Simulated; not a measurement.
# Nb2C3: what a guessed cell relaxes into, part 2 of 2

The task: take a trial cell of Nb2C3 to zero force and stress.

DFT PBE, scalar-relativistic, plane waves, PAW.

## 4. Spin check on a coarse mesh

The input, input.yaml:

```yaml
crystal:
  lattice:
    - [4.0351946337, 0.0, 0.0]
    - [0.0, 4.0351946337, 0.0]
    - [0.0, 0.0, 4.0351946337]
  atoms:
    - { symbol: Nb, position: [0.5, 0.5, 0.5], spin: 1.0 }
    - { symbol: Nb, position: [0.0, 0.0, 0.0], spin: 1.0 }
    - { symbol: C, position: [0.5, 0.0, 0.0] }
    - { symbol: C, position: [0.0, 0.5, 0.0] }
    - { symbol: C, position: [0.0, 0.0, 0.5] }
basis:
  ecutwfc: 420
kpoints:
  mp_grid: { grid: [4, 4, 4] }
hamiltonian:
  xc: pbe
scf:
  occupations: { method: gaussian, width: 0.1 }
  lower_state_search: "off"
output:
  forces: true
  stress: true
  eigenvalues: true
  populations: true
magnetization:
  spin_polarized: true
```

Launch:

```sh
$ dft run input.yaml --threads 1 --pin off --max-ram 2560MiB --backend cpu --events-out ev --progress --plain --runs-dir out
```

Output, cut to the lines that bear on the results:

```text
[...]
SCF converged after 18 iterations
Magnetization: 0.0000 μB (19.0000 up, 19.0000 down)
Absolute magnetization: 0.0000 μB (∫|ρ↑−ρ↓|, with the PAW one-centre terms)
Spin contamination: 0.0000 ħ² per cell (⟨S²⟩ above its minimum at these occupations)
Per-site moments (μB) at R_I (Å): [(2.9538498026978675e-6, 1.1769918141699451), (-2.493683082862422e-7, 0.832258893200625), (6.190634348107346e-6, 0.832258893200625), (6.190634348145036e-6, 0.832258893200625), (6.1906343481141895e-6, 0.832258893200625)]
Free energy (F): -9848.656046 eV
[...]
E sigma→0 (E₀):  -9848.643660 eV
Entropy (-TS):   -0.024772 eV (-4.954 meV/atom)
Fermi energy:    12.669624 eV
[...]
--- Forces (eV/Å), atoms counted from 1 ---
  atom   1  Nb     0.00000000    -0.00000000     0.00000000
  atom   2  Nb     0.00000000     0.00000000    -0.00000000
  atom   3  C      0.00000000    -0.00000000    -0.00000000
  atom   4  C      0.00000000     0.00000000    -0.00000000
  atom   5  C      0.00000000    -0.00000000    -0.00000000
[...]
--- Stress (GPa, compression-positive) ---
       -0.206630       0.000000       0.000000
       -0.000000      -0.206630       0.000000
        0.000000       0.000000      -0.206630
  P = ⅓ Tr σ = -0.2066 GPa (-2.066 kbar)
--- Band table (eV; the first three rows and the last of 20) ---
  k-point 0 ↑: bands = ["-43.7631", "-41.6492", "-19.6852", "-19.6852", "-19.6852", "-18.0035", "-18.0035", "-18.0035", "0.5402", "2.7033", "2.7033", "10.3557", "10.3557", "10.3557", "11.8960", "11.8960", "11.8960", "12.2246", "12.2246", "12.7607", "12.7607", "12.7607", "14.5108", [...]
--- Löwdin populations: 5 sites ---
  site symbol       q [e]    m [muB]
     0     Nb     11.9702     0.0000
     1     Nb     12.4312    -0.0000
     2      C      4.4940     0.0000
     3      C      4.4940     0.0000
     4      C      4.4940     0.0000
  spilling = 0.003064 (of n_electrons = 38.000000)
```

It took 7.1 s on 1 thread of AMD EPYC (Zen 3), shared host; peak memory 0.34 GiB.

Site by site:

| atom | Löwdin electrons |
| --- | --- |
| Nb1 | 11.97 |
| Nb2 | 12.43 |
| C3 | 4.49 |
| C4 | 4.49 |
| C5 | 4.49 |

The same cell is solved with trial moments on Nb. The largest site moment that stays is 0.00 μB and the cell's total 0.00 μB. The workflow keeps spin only above 0.25 μB on a site, so the next run goes without spin.

## 5. Relaxation on the finer mesh

The end of the coarse run is made exact in the group found at a tolerance of 0.06 Å and reduced to its primitive cell.

The input, input.yaml:

```yaml
crystal:
  lattice:
    - [4.0351946337, 0.0, 0.0]
    - [0.0, 4.0351946337, 0.0]
    - [0.0, 0.0, 4.0351946337]
  atoms:
    - { symbol: Nb, position: [0.5, 0.5, 0.5] }
    - { symbol: Nb, position: [0.0, 0.0, 0.0] }
    - { symbol: C, position: [0.5, 0.0, 0.0] }
    - { symbol: C, position: [0.0, 0.5, 0.0] }
    - { symbol: C, position: [0.0, 0.0, 0.5] }
basis:
  ecutwfc: 420
kpoints:
  mp_grid: { grid: [10, 10, 10] }
hamiltonian:
  xc: pbe
scf:
  occupations: { method: gaussian, width: 0.1 }
output:
  forces: true
  stress: true
  eigenvalues: true
relax:
  adjacent_minimum: "off"
  f_tol: 0.01
  max_steps: 80
  cell: { stress_tol: 0.05 }
```

Launch:

```sh
$ dft run input.yaml --threads 1 --pin off --max-ram 2560MiB --backend cpu --events-out ev --progress --plain --runs-dir out
```

Output, cut to the lines that bear on the results:

```text
Warning: RAYON_NUM_THREADS=1 ignored (pool sized by the plan → 1); use --threads N
[...]
[... 4 set-up lines as earlier in the session ...]
[...]
Crystal: 5 atoms, lattice volume = 65.704 Å³
Basis set: ecut = 420 eV, 1309 PW (Γ), exchange–correlation on 54×54×54 points (8 copies of the dense FFT grid, shifted against one another)
Bands: 24, of which v1, the nominal top of the filled ones, is band 19 counted from 1 (18 counted from 0)
[... 1 set-up line as earlier in the session ...]
Space group: Pm-3m (ITA 221), of the structure as read, at distance tolerance 4.0e-5 Å
k-points: 56 of 1000
[...]
SCF iter   1: F=—  HF=-9848.567935 eV  |F-HF|=—  |Δ(HF+E_count)|=         —  Δρ=8.93e-3  dr2=6.49e-2  ethr=1.77e-3  ⟨swp⟩=4.7  Hψ=5711  notcnv=0
[...]
        0.000000       0.000000      -0.005742
  P = ⅓ Tr σ = -0.0057 GPa (-0.057 kbar)
--- Band table (eV; the first three rows and the last of 56) ---
[... band rows left out ...]
[...]
--- Relaxed structure (2 steps of the walk, 2 accepted, 1 SCFs on fresh bases) ---
  F+E_penalty+E_count = -9848.55910752 eV   max|allowed force component| = 1.344e-29 eV/Å   (the final SCF, on the basis selected at the relaxed cell)
  cell:  # Å, volume = 65.7532 Å³
    - [4.036197055257826, -2.407412430484045e-35, 0.0]
    - [-1.6049416203226965e-35, 4.036197055257826, 0.0]
    - [-1.6049416203226965e-35, 0.0, 4.036197055257826]
  atoms:
    - { symbol: Nb, position: [0.49999999999999994, 0.49999999999999994, 0.49999999999999994] }
    - { symbol: Nb, position: [6.836085146654458e-38, 6.28363963558109e-89, -1.2936782604739464e-54] }
    - { symbol: C, position: [0.49999999999999994, 7.768278575743967e-39, -1.2936782604739464e-54] }
    - { symbol: C, position: [6.214622860595107e-39, 0.49999999999999994, 1.165241786361555e-38] }
    - { symbol: C, position: [-2.4858491442379426e-38, 2.3304835727231106e-38, 0.49999999999999994] }
```

Run time: 19 s. Hardware: 1 thread of AMD EPYC (Zen 3), shared host; peak memory 0.4 GiB.

The steps of the relaxation:

```
step  E - E(step 1) (eV/cell)  largest force component (eV/Å)  pressure (GPa)  volume (Å³)
   1                   0.0000                          0.0000            0.11        65.70
   2                   0.0001                          0.0000           -0.01        65.75
   3                   0.0000                          0.0000           -0.01        65.75
```

Step 1 is the start. Step 3 repeats the geometry before it on a plane-wave basis chosen anew for that cell, so its energy need not be comparable with the rows above.

|  | before | after | change |
| --- | --- | --- | --- |
| a (Å) | 4.035 | 4.036 | 0.0 % |
| b (Å) | 4.035 | 4.036 | 0.0 % |
| c (Å) | 4.035 | 4.036 | 0.0 % |
| volume (Å³/atom) | 13.14 | 13.15 | +0.1 % |
| shortest distance (Å) | 2.018 | 2.018 | 0.0 % |
| space group (0.01 Å) | Pm-3m | Pm-3m | same |

The run keeps the 48 symmetry operations of the start, so it could not have lowered the symmetry.

## 6. Changed: xc lda, accuracy high

The input, input.yaml:

```yaml
crystal:
  lattice:
    - [4.0361970553, 0.0, 0.0]
    - [0.0, 4.0361970553, 0.0]
    - [0.0, 0.0, 4.0361970553]
  atoms:
    - { symbol: Nb, position: [0.5, 0.5, 0.5] }
    - { symbol: Nb, position: [0.0, 0.0, 0.0] }
    - { symbol: C, position: [0.5, 0.0, 0.0] }
    - { symbol: C, position: [0.0, 0.5, 0.0] }
    - { symbol: C, position: [0.0, 0.0, 0.5] }
basis:
  ecutwfc: 420
kpoints:
  mp_grid: { grid: [10, 10, 10] }
hamiltonian:
  xc: lda
scf:
  occupations: { method: gaussian, width: 0.1 }
output:
  forces: true
  eigenvalues: true
  stress: true
accuracy: high
```

Launch:

```sh
$ dft run input.yaml --threads 1 --pin off --max-ram 2560MiB --backend cpu --events-out ev --progress --plain --runs-dir out
```

Output, cut to the lines that bear on the results:

```text
Warning: RAYON_NUM_THREADS=1 ignored (pool sized by the plan → 1); use --threads N
[...]
[... 3 set-up lines as earlier in the session ...]
Functional definition: SPW92
[...]
Crystal: 5 atoms, lattice volume = 65.753 Å³
Basis set: ecut = 420 eV, 1309 PW (Γ)
Bands: 24, of which v1, the nominal top of the filled ones, is band 19 counted from 1 (18 counted from 0)
[... 2 set-up lines as earlier in the session ...]
k-points: 56 of 1000
[...]
SCF iter   1: F=—  HF=-9604.900677 eV  |F-HF|=—  |Δ(HF+E_count)|=         —  Δρ=7.15e-3  dr2=1.96e-2  ethr=1.77e-3  ⟨swp⟩=4.6  Hψ=5735  notcnv=0
[...]
SCF iter   8: F=-9604.899569 eV  HF=-9604.899569 eV  |F-HF|=1.46e-11  |Δ(HF+E_count)|=  2.18e-11  Δρ=2.11e-7  dr2=3.30e-11  ethr=1.00e-12  ⟨swp⟩=4.1  Hψ=4309  notcnv=0
[...]
SCF converged after 8 iterations
Free energy (F): -9604.899569 eV
[...]
E sigma→0 (E₀):  -9604.886820 eV
Entropy (-TS):   -0.025498 eV (-5.100 meV/atom)
Fermi energy:    12.419462 eV
[...]
--- Forces (eV/Å), atoms counted from 1 ---
  atom   1  Nb     0.00000000    -0.00000000     0.00000000
  atom   2  Nb    -0.00000000    -0.00000000     0.00000000
  atom   3  C     -0.00000000    -0.00000000    -0.00000000
  atom   4  C      0.00000000    -0.00000000    -0.00000000
  atom   5  C      0.00000000     0.00000000     0.00000000
[...]
--- Stress (GPa, compression-positive) ---
       -8.738447       0.000000       0.000000
        0.000000      -8.738447      -0.000000
        0.000000       0.000000      -8.738447
  P = ⅓ Tr σ = -8.7384 GPa (-87.384 kbar)
--- Band table (eV; the first three rows and the last of 56) ---
[... band rows left out ...]
[...]
```

It took 6.3 s on 1 thread of AMD EPYC (Zen 3), shared host; peak memory 0.38 GiB.

| run | ending | energy change | pressure (GPa) | gap (eV) | force (eV/Å) | cycles | time |
| --- | --- | --- | --- | --- | --- | --- | --- |
| step 5 | converged | - | 0.0 | 0.00 | 0.00 | - | 19 s |
| variant | converged | not comparable | -8.7 | 0.00 | 0.00 | 8 | 6.3 s |

A change of functional puts the total energy on another scale; the pressure goes from 0.0 to -8.7 GPa. The accuracy level changed too.

## 7. Summary of results

This closing draws on all 2 parts. Changes of volume or cell count from the first structure of part 1.

```
                              quantity                                                                      value
symmetry at the end (tolerance 0.05 Å)                                                space group Pm-3m (No. 221)
                     conventional cell  a = 4.036 Å, b = 4.036 Å, c = 4.036 Å, α = 90.00°, β = 90.00°, γ = 90.00°
                                volume                                                              13.15 Å³/atom
              energy over the elements                                                              +1.77 eV/atom
                       gap on the mesh                                                               none (metal)
```

What this shows: The space group Pm-3m (No. 221) is kept, and the volume per atom shrinks by 15.5 % from the first guess. The formation energy is positive, so the separate elements lie lower. No finished test with a distortion of lower symmetry is shown, so the end may be a saddle point. Other magnetic orders were not searched.
